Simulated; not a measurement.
# Cl2H3HfNO: molecular dynamics, part 2 of 2

Purpose: to follow the molecule's vibrations and see whether its bonds hold. The start is relaxed first. Runs: 40 steps of 4 fs at constant energy, with velocities drawn for 1000 K; 40 steps of 4 fs at constant energy, with velocities drawn for 1000 K; 81 steps of 1 fs under a Nosé-Hoover thermostat at 1000 K.

RKS B3LYP-D4/def2-SVP. The steps go on from the part before.

**6. The trajectory**

One step in 3; energies are changes from step 0:

```csv
time (fs),T (K),potential energy change (meV/atom),total energy change (meV/atom)
0.0,1000,0.0,0.00
12.0,1006272,4746.1,102202.27
24.0,1068381,3284.4,106761.57
36.0,1060601,4044.3,106767.39
48.0,1058469,4247.5,106763.75
60.0,1057712,4320.0,106762.95
72.0,1057230,4366.8,106762.97
84.0,1057040,4385.2,106762.95
96.0,1057131,4376.2,106762.77
108.0,1057253,4364.1,106762.54
120.0,1057079,4381.1,106762.67
132.0,1056717,4416.4,106762.82
144.0,1056332,4453.4,106762.61
156.0,1055811,4504.2,106762.85
160.0,1055652,4519.8,106762.95
```

time (fs), T (K) and a bar:
```
      0.0       1000 
      8.0     236628 #######
     12.0    1006272 ############################
     20.0    1071936 ##############################
     28.0    1064917 ##############################
     36.0    1060601 ##############################
     40.0    1059543 ##############################
     48.0    1058469 ##############################
     56.0    1057924 ##############################
     64.0    1057525 ##############################
     68.0    1057363 ##############################
     76.0    1057131 ##############################
     84.0    1057040 ##############################
     92.0    1057080 ##############################
     96.0    1057131 ##############################
    104.0    1057233 ##############################
    112.0    1057235 ##############################
    120.0    1057079 ##############################
    124.0    1056961 ##############################
    132.0    1056717 ##############################
    140.0    1056475 ##############################
    148.0    1056168 ##############################
    152.0    1055990 ##############################
    160.0    1055652 ##############################
```

Bonds that form or break, judged by distance (formed within 1.15 times the sum of covalent radii and held on average over 12 fs, broken when stretched by half; pairs already stretched at the start don't count as bonds):

```csv
time (fs),bond,event
12.0,O3–H4,breaks
12.0,N5–H7,breaks
16.0,N5–H6,breaks
28.0,Hf1–O3,breaks
48.0,Hf1–N5,breaks
```

Reading of run 2. The run blows up, reaching 1071936 K, so it describes no real motion.

**7. Run 3**

81 steps of 1 fs under a Nosé-Hoover thermostat at 1000 K, from the relaxed start.

input.yaml

```yaml
crystal:
  periodic: [false, false, false]
  atoms:
    - { symbol: Hf, position_ang: [-0.107214, -0.108445, 0.00973] }
    - { symbol: Cl, position_ang: [-0.234054, -0.082489, 2.386652] }
    - { symbol: O, position_ang: [1.694138, -0.146896, -0.623257] }
    - { symbol: H, position_ang: [2.608112, -0.330626, -0.847969] }
    - { symbol: "N", position_ang: [-0.887713, 1.615545, -0.694901] }
    - { symbol: H, position_ang: [-1.845197, 1.930679, -0.533806] }
    - { symbol: H, position_ang: [-0.409719, 2.315123, -1.261191] }
    - { symbol: Cl, position_ang: [-1.407153, -1.925591, -0.810757] }
basis:
  gaussian: { orbitals: def2-SVP }
hamiltonian:
  xc: b3lyp
  dispersion: d4
md:
  timestep: 1.0
  n_steps: 81
  ensemble: nvt_nose_hoover
  temperature: 1000.0
  initial_velocities: maxwell_boltzmann
  seed: 660513
  nose_hoover: { tau: 100.0, chain_length: 1 }
```

On the command line:

```
> dft run input.yaml --threads 4 --pin off --max-ram 5120MiB --backend cpu --events-out ev --progress --plain --runs-dir out
```

The log of the run (excerpt; [...] marks lines left out):

```text
Warning: RAYON_NUM_THREADS=4 ignored (pool sized by the plan → 4); use --threads N
[...]
Functional definition: B3LYP
[...]
1147 factors; integrals over basis functions are off by at most 3.3e-4 eV
[...]
mean field -29936.15843521 eV, -1100.1335310371 hartree, gradient 7.7e-5 eV, S^2 0.000000; 0 other end points of the search recorded, 0 dependent functions left out
[...]
reference -29936.15877042 eV, -1100.1335433559 hartree; 32, 32 occupied and 79, 79 virtual orbitals, 1147 factors
md step     0: t =     0.00 fs  T =  1000.0 K  F+E_penalty+E_count = -29936.46512059 eV  E_kin = 0.775560 eV  conserved = -29935.68956060 eV  (27 SCF iters)
[...]
md step    10: t =    10.00 fs  T =   768.9 K  F+E_penalty+E_count = -29936.28131995 eV  E_kin = 0.596357 eV  conserved = -29935.68549742 eV  (33 SCF iters, 5 dispersion substeps)
[...]
md step    20: t =    20.00 fs  T =   501.2 K  F+E_penalty+E_count = -29936.06865742 eV  E_kin = 0.388692 eV  conserved = -29935.68314258 eV  (33 SCF iters, 5 dispersion substeps)
[...]
md step    30: t =    30.00 fs  T =   353.4 K  F+E_penalty+E_count = -29935.94880497 eV  E_kin = 0.274077 eV  conserved = -29935.68302795 eV  (34 SCF iters, 5 dispersion substeps)
[...]
md step    39: t =    39.00 fs  T =   296.5 K  F+E_penalty+E_count = -29935.89729118 eV  E_kin = 0.229946 eV  conserved = -29935.68200459 eV  (34 SCF iters, 5 dispersion substeps)
md step    40: t =    40.00 fs  T =   315.2 K  F+E_penalty+E_count = -29935.91275395 eV  E_kin = 0.244489 eV  conserved = -29935.68371967 eV  (33 SCF iters, 5 dispersion substeps)
```

**8. The output, continued: dynamics from the start**

Output, continued (excerpt; [...] marks lines left out):

```text
md step    41: t =    41.00 fs  T =   351.8 K  F+E_penalty+E_count = -29935.94326396 eV  E_kin = 0.272810 eV  conserved = -29935.68681124 eV  (33 SCF iters, 5 dispersion substeps)
[...]
md step    51: t =    51.00 fs  T =   350.4 K  F+E_penalty+E_count = -29935.93007407 eV  E_kin = 0.271723 eV  conserved = -29935.68592963 eV  (33 SCF iters, 5 dispersion substeps)
[...]
md step    61: t =    61.00 fs  T =   339.7 K  F+E_penalty+E_count = -29935.90502047 eV  E_kin = 0.263438 eV  conserved = -29935.68369360 eV  (33 SCF iters, 5 dispersion substeps)
[...]
md step    71: t =    71.00 fs  T =   468.1 K  F+E_penalty+E_count = -29935.98190364 eV  E_kin = 0.363038 eV  conserved = -29935.68298372 eV  (33 SCF iters, 5 dispersion substeps)
[...]
Total energy: -29935.98265411 eV, -1100.1270712007 hartree
Atom 0 at    -0.080785    -0.141571    -0.031008 Å, force    -0.655817     1.458428     1.279415 eV/Å
Atom 1 at    -0.184294    -0.163126     2.382779 Å, force    -0.028758     0.067234    -0.436264 eV/Å
Atom 2 at     1.774377     0.230294    -0.302312 Å, force     0.044514     0.014437    -0.762988 eV/Å
Atom 3 at     2.519900    -0.107182     0.165772 Å, force     1.260981    -0.260608     0.446017 eV/Å
Atom 4 at    -1.005463     1.440385    -0.869090 Å, force     1.781365     0.863717     0.730191 eV/Å
Atom 5 at    -1.918779     1.285660    -1.220698 Å, force    -1.339957     0.196965    -0.513675 eV/Å
Atom 6 at    -0.706353     2.439009    -0.902397 Å, force    -0.453394    -1.011700    -0.108643 eV/Å
Atom 7 at    -1.566632    -1.770726    -0.697292 Å, force    -0.608934    -1.328474    -0.634053 eV/Å
Dipole moment:     0.292089     0.211184    -0.353190 e Å
```

Run time: 2.9 min. Hardware: 4 threads of Arm Neoverse V1, shared host; peak memory 0.27 GiB.

**9. What the atoms did**

The trajectory, every 4 steps (energies from step 0):

| time (fs) | T (K) | potential energy change (meV/atom) | conserved energy change (meV/atom) |
| --- | --- | --- | --- |
| 0.0 | 1000 | 0.0 | 0.00 |
| 4.0 | 936 | 6.6 | 0.33 |
| 8.0 | 819 | 18.0 | 0.50 |
| 12.0 | 676 | 32.3 | 0.82 |
| 16.0 | 567 | 43.1 | 0.94 |
| 20.0 | 501 | 49.6 | 0.80 |
| 24.0 | 471 | 52.3 | 0.37 |
| 28.0 | 424 | 57.1 | 0.34 |
| 32.0 | 375 | 62.2 | 0.42 |
| 36.0 | 338 | 66.1 | 0.43 |
| 40.0 | 315 | 69.0 | 0.73 |
| 44.0 | 313 | 70.0 | 0.99 |
| 48.0 | 320 | 69.9 | 0.95 |
| 52.0 | 319 | 70.4 | 0.78 |
| 56.0 | 335 | 69.5 | 0.76 |
| 60.0 | 349 | 68.7 | 0.56 |
| 64.0 | 418 | 62.8 | 0.34 |
| 68.0 | 444 | 61.5 | 0.55 |
| 72.0 | 497 | 57.8 | 0.70 |
| 76.0 | 490 | 60.1 | 0.74 |
| 80.0 | 484 | 62.4 | 0.93 |
| 81.0 | 508 | 60.3 | 0.85 |

time (fs), T (K) and a bar:
```
      0.0       1000 ##############################
      4.0        936 ###########################
      7.0        809 ######################
     11.0        700 #################
     14.0        671 ################
     18.0        576 ############
     21.0        481 ########
     25.0        428 ######
     28.0        424 #####
     32.0        375 ###
     35.0        307 
     39.0        296 
     42.0        353 ##
     46.0        376 ###
     49.0        340 ##
     53.0        316 #
     56.0        335 ##
     60.0        349 ##
     63.0        390 ####
     67.0        422 #####
     70.0        461 #######
     74.0        519 ##########
     77.0        504 #########
     81.0        508 #########
```

**10. Positions and forces**

Positions (Å) and forces (eV/Å):

```xyz
8
time_fs=10.0 T=769 dE=0.1838
Hf   -0.101   -0.103    0.015    0.983   -0.745   -1.216
Cl   -0.203   -0.103    2.340   -0.165    0.088    0.711
O     1.789   -0.083   -0.496   -0.267    0.084   -0.339
H     2.688    0.002   -0.880   -1.040   -0.162    0.485
N    -0.912    1.574   -0.745   -1.299   -0.129    0.744
H    -1.888    1.855   -0.492    0.905   -0.207   -0.222
H    -0.622    2.140   -1.522    0.295    0.436   -0.452
Cl   -1.496   -1.947   -0.819    0.588    0.636    0.289
8
time_fs=20.0 T=501 dE=0.3965
Hf   -0.091   -0.101    0.013    0.279   -0.908   -1.542
Cl   -0.175   -0.121    2.312   -0.264    0.134    1.140
O     1.821   -0.020   -0.368   -0.352    0.130   -0.574
H     2.636    0.268   -0.819   -0.603   -0.303    0.396
N    -0.950    1.535   -0.798   -1.658   -0.244    1.636
H    -1.911    1.833   -0.458    1.412   -0.316   -0.573
H    -0.762    1.973   -1.672    0.229    0.630   -0.885
Cl   -1.570   -1.953   -0.820    0.957    0.877    0.402
8
time_fs=30.0 T=353 dE=0.5163
Hf   -0.079   -0.105    0.004   -1.457   -0.909   -0.856
Cl   -0.155   -0.136    2.313   -0.311    0.138    0.929
O     1.803    0.041   -0.256   -0.180   -0.288   -0.421
H     2.560    0.430   -0.676    0.673    0.170   -0.233
N    -0.996    1.487   -0.840   -1.648    0.474    1.492
H    -1.906    1.914   -0.476    1.526   -0.771   -0.530
H    -0.836    1.893   -1.741    0.291    0.402   -0.752
Cl   -1.618   -1.935   -0.811    1.105    0.783    0.370
8
time_fs=40.0 T=315 dE=0.5524
Hf   -0.075   -0.113   -0.010   -1.813   -0.633    0.033
Cl   -0.143   -0.146    2.338   -0.340    0.134    0.266
O     1.802    0.101   -0.184   -0.222   -0.436   -0.521
H     2.603    0.498   -0.478    1.031    0.329   -0.277
N    -1.042    1.444   -0.872   -0.911    0.705    1.122
H    -1.877    1.963   -0.468    1.262   -0.813   -0.741
H    -0.785    1.856   -1.763   -0.024    0.249   -0.135
Cl   -1.637   -1.896   -0.791    1.017    0.465    0.254
8
time_fs=51.0 T=350 dE=0.5350
Hf   -0.080   -0.126   -0.025    0.107    0.092    0.863
Cl   -0.140   -0.155    2.375   -0.344    0.106   -0.450
O     1.837    0.167   -0.161    0.342    0.021   -0.694
H     2.773    0.451   -0.208   -0.988   -0.392    0.029
N    -1.069    1.407   -0.886    0.670    1.078   -0.824
H    -1.867    1.940   -0.538   -0.079   -0.202    0.010
H    -0.721    1.921   -1.735   -0.299   -0.571    1.016
Cl   -1.627   -1.838   -0.761    0.591   -0.132    0.052
8
time_fs=61.0 T=340 dE=0.5601
Hf   -0.085   -0.137   -0.035    1.132    0.980    1.419
Cl   -0.148   -0.159    2.397   -0.296    0.070   -0.762
O     1.844    0.214   -0.182    0.024   -0.377   -0.284
H     2.798    0.265    0.040   -1.054   -0.110   -0.304
N    -1.068    1.400   -0.890    1.945    0.643   -1.038
H    -1.953    1.767   -0.608   -0.897    0.357    0.025
H    -0.614    2.021   -1.619   -0.768   -0.679    1.173
Cl   -1.601   -1.788   -0.732   -0.084   -0.884   -0.229
8
time_fs=71.0 T=468 dE=0.4832
Hf   -0.084   -0.143   -0.037    0.569    1.585    1.581
Cl   -0.164   -0.162    2.399   -0.168    0.041   -0.709
O     1.807    0.237   -0.232   -0.198   -0.444   -0.422
H     2.645    0.028    0.183    0.320    0.051   -0.034
N    -1.040    1.410   -0.882    2.136    1.286   -0.594
H    -2.024    1.524   -0.857   -1.402    0.140   -0.082
H    -0.609    2.261   -1.341   -0.594   -1.195    0.789
Cl   -1.576   -1.760   -0.708   -0.663   -1.464   -0.528
8
time_fs=81.0 T=508 dE=0.4828
Hf   -0.081   -0.142   -0.031   -0.656    1.458    1.279
Cl   -0.184   -0.163    2.383   -0.029    0.067   -0.436
O     1.774    0.230   -0.302    0.044    0.014   -0.763
H     2.520   -0.107    0.166    1.261   -0.261    0.446
N    -1.006    1.440   -0.869    1.781    0.864    0.730
H    -1.919    1.286   -1.221   -1.340    0.197   -0.514
H    -0.706    2.439   -0.902   -0.453   -1.012   -0.109
Cl   -1.567   -1.771   -0.697   -0.609   -1.329   -0.634
```

On run 3: Against a set 1000 K the second half averages 400 K, going from 352 to 508 K over that half; 65 meV/atom has gone into potential energy, and a thermostat that acts over some 100 fs has not made it up in 81 fs. The conserved energy strays from its start by at most 1.09 meV/atom, 2.3 % of the mean kinetic energy, fair for a step of 1 fs. The bonding pattern survives the run.

**11. What came out**

This closing draws on all 2 parts.

| quantity | value |
| --- | --- |
| relaxation of the start | 7 moves, 1.227 eV lower |
| run 1: length | 40 steps of 4 fs |
| run 1: temperature, first and last step | 1000 and 652980 K |
| run 1: temperature, second half | mean 652292 K, from 651300 to 653312 K |
| run 1: potential energy, second half | +3201 meV/atom from this run's first step |
| run 1: largest change of the total energy | 66409.34 meV/atom |
| run 1: bonds formed or broken | 4 |
| run 2: length | 40 steps of 4 fs |
| run 2: temperature, first and last step | 1000 and 1055652 K |
| run 2: temperature, second half | mean 1056765 K, from 1055652 to 1057253 K |
| run 2: potential energy, second half | +4412 meV/atom from this run's first step |
| run 2: largest change of the total energy | 106769.96 meV/atom |
| run 2: bonds formed or broken | 5 |
| run 3: length | 81 steps of 1 fs |
| run 3: temperature, first and last step | 1000 and 508 K |
| run 3: temperature, second half | mean 400 K, from 313 to 528 K |
| run 3: potential energy, second half | +65 meV/atom from this run's first step |
| run 3: largest change of the conserved energy | 1.09 meV/atom |
| run 3: bonds formed or broken | 0 |

**Reading.** Mean temperatures of the second halves: none that means anything (unstable run), none that means anything (unstable run), 400 K. Bonds changed in run 1 (an artefact of the unstable or too long step), run 2 (an artefact of the unstable or too long step). Averages from a run of 81 fs with 8 atoms are rough. The nuclei move classically, without zero-point motion, which matters most for hydrogen.
